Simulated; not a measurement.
This script for the DFT code, driven from Python starts 2 runs on C2H7FGe, SMILES [CH3][GeH2][CH2]F. What input does the engine get in each?

`spin_c2h7fge.py`
```python
import warnings

import dft as az
from ase import Atoms


def main() -> None:
    warnings.simplefilter("ignore", az.DeckWarning)

    atoms = Atoms(["C", "Ge", "C", "F", "H", "H", "H", "H", "H", "H", "H"], positions=[
        (0.0942, 1.5365, -0.3218),
        (0.2385, -0.3247, -0.6791),
        (-0.3627, -1.3218, 0.873),
        (0.5306, -0.9658, 1.9649),
        (-1.0153, 1.8013, -0.1301),
        (0.6733, 1.8817, 0.5343),
        (0.3957, 2.1561, -1.2232),
        (-0.5958, -0.7017, -1.8997),
        (1.7321, -0.6243, -0.9394),
        (-0.2248, -2.4085, 0.7114),
        (-1.4006, -1.0859, 1.1304),
    ])
    c2h7fge = az.Crystal.molecule_from_ase(atoms)

    calculation = (
        c2h7fge.calculation()
        .basis(gaussian="6-31G*")
        .correlation("MP2")
    )
    found = {}
    for unpaired in [0, 2]:
        summary = calculation.spin("collinear", total=unpaired).run().report
        s = unpaired / 2
        found[unpaired] = summary["free_energy_ev"]
        print(f"2S+1 = {unpaired + 1}: E = {found[unpaired]:.5f} eV, <S^2> = {abs(summary['mean_field']['state']['spin_squared']):.3f} (pure state {s * (s + 1):.2f})")
    lowest = min(found, key=found.get)
    for unpaired, e in found.items():
        print(f"multiplicity {unpaired + 1}: {(e - found[lowest]):.3f} eV above the lowest")


if __name__ == "__main__":
    main()
```

Run 1:
```yaml
crystal:
  periodic: [false, false, false]
  atoms:
    - { symbol: C, position_ang: [0.0942, 1.5365, -0.3218] }
    - { symbol: Ge, position_ang: [0.2385, -0.3247, -0.6791] }
    - { symbol: C, position_ang: [-0.3627, -1.3218, 0.873] }
    - { symbol: F, position_ang: [0.5306, -0.9658, 1.9649] }
    - { symbol: H, position_ang: [-1.0153, 1.8013, -0.1301] }
    - { symbol: H, position_ang: [0.6733, 1.8817, 0.5343] }
    - { symbol: H, position_ang: [0.3957, 2.1561, -1.2232] }
    - { symbol: H, position_ang: [-0.5958, -0.7017, -1.8997] }
    - { symbol: H, position_ang: [1.7321, -0.6243, -0.9394] }
    - { symbol: H, position_ang: [-0.2248, -2.4085, 0.7114] }
    - { symbol: H, position_ang: [-1.4006, -1.0859, 1.1304] }
basis:
  gaussian:
    orbitals: "6-31G*"
magnetization:
  spin_polarized: true
  initial_magnetization: 0.0
correlation:
  method: mp2
```

Run 2, against run 1:
```diff
-  initial_magnetization: 0.0
+  initial_magnetization: 2.0
```

Output of `python spin_c2h7fge.py`:
```text
2S+1 = 1: E = -61361.18955 eV, <S^2> = 0.000 (pure state 0.00)
2S+1 = 3: E = -61353.33377 eV, <S^2> = 2.020 (pure state 2.00)
multiplicity 1: 0.000 eV above the lowest
multiplicity 3: 7.856 eV above the lowest
```

In order: multiplicity 1 (+0.00 eV) and multiplicity 3 (+7.86 eV), all at the one geometry.

Reading the output:
- Total energies depend on the basis set; only differences at equal settings carry meaning.
- The geometry is a force-field or estimated start, not a minimum of this method, and the basis set is short of its limit. All parts are taken at fixed geometry, without zero-point energy.
- S² is that of the Hartree-Fock reference.
- Hardware and time: 16 s on 1 thread of Arm Neoverse V2, on a shared host, peak memory 0.38 GiB.
